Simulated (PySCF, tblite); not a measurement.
**C3H6FSeSi2 radical: geometry, infrared bands and EPR parameters**

Wanted: the infrared bands and EPR parameters of C3H6FSeSi2 radical (`C#C[SiH][C@H](F)[Se][SiH3]`), by calculation.

The runs use tblite 0.8.0 and PySCF 2.14.0, with density-fitted response routines of our own; the level of theory stands in each step. All values are computed, except where a source is named. Atoms count from 0, in the outputs and in this text.

### 1 The starting structure

13 atoms, charge 0, multiplicity 2; geometry from: force field or distance geometry start.

Bonds of the start (Å): C0–C1 1.19, C1–Si2 1.83, Si2–C3 1.86, C3–F4 1.39, C3–Se5 1.95, Se5–Si6 2.29, C0–H7 1.07, Si2–H8 1.47, C3–H9 1.09, Si6–H10 1.47, Si6–H11 1.47, Si6–H12 1.46.

### 2 Geometry optimisation with GFN2-xTB

Job settings and geometry (Å):

```
{"job": {"kind": "relax", "xc": "GFN2-xTB", "basis": "xTB"}, "charge": 0, "multiplicity": 2}
C     -3.402400     1.195300    -0.179100
C     -2.745900     0.201200    -0.166100
Si    -1.718800    -1.314100    -0.119000
C      0.072800    -0.858900    -0.340400
F      0.820500    -2.029100    -0.377900
Se     0.646600     0.219100     1.176800
Si     2.686100     0.640000     0.222100
H     -3.992900     2.082400    -0.193100
H     -1.914600    -2.009900     1.159700
H      0.191500    -0.301800    -1.274400
H      3.396000    -0.633300     0.014200
H      3.471000     1.498800     1.116700
H      2.485700     1.310900    -1.057200
```

Started as:

```
OMP_NUM_THREADS=1 python probes_run.py task.json out
```

This one command runs all jobs of the session in turn.

**Question.** This job is followed by: GFN2-xTB harmonic vibrations, gas phase; UKS B3LYP, def2-TZVP-core on Se, pcH-1 on C F H Si, non-relativistic, mean-field spin-orbit, GIAO. What will the session give for the following? strongest single infrared mode (GFN2-xTB); zero-point energy (GFN2-xTB); g(iso) (B3LYP); ⟨S²⟩; largest a(iso) (averaged by class); potential on the surface of density 0.002 e/bohr³, 1st and 99th percentile.

The runs gave:

| quantity | value |
| --- | --- |
| strongest single infrared mode (GFN2-xTB) | 751 cm⁻¹, 744 km/mol |
| zero-point energy (GFN2-xTB) | 43.3 kcal/mol |
| g(iso) (B3LYP) | 2.00325 |
| ⟨S²⟩ | 0.755 (exact 0.75) |
| largest a(iso) (averaged by class) | 29Si on Si2, -467.4 MHz |
| potential on the surface of density 0.002 e/bohr³, 1st and 99th percentile | -0.83 V and 1.58 V |

What this shows: Over 69 steps the energy fell by 0.165 eV; of the close pairs, C3–Se5 changed most, 1.948 to 2.015 Å. All 33 modes are real, so the xTB geometry is a minimum. The strongest single mode, at 751 cm⁻¹, has its largest shares on H11, H12 and H10 (the list is cut at 3 atoms). GFN2-xTB is a fitted tight-binding method: band positions and strengths are rough. Its intensities can rank the bands wrongly. Most of the unpaired spin sits on Si2 (0.89 e). The isotropic g lies 0.9 ppt above the free-electron value. The hyperfine terms hold no scalar relativity, which the heavier nuclei need. These values are for one conformer; the search (at its own cheap level) found 2 more, at 0.77, 1.73 kcal/mol, and measured spectra average over such forms.

Wall-clock times with 13 atoms in the input: PySCF, 4.5 min, on one thread of Arm Neoverse V1. The hosts were shared with other jobs, which can slow a run.
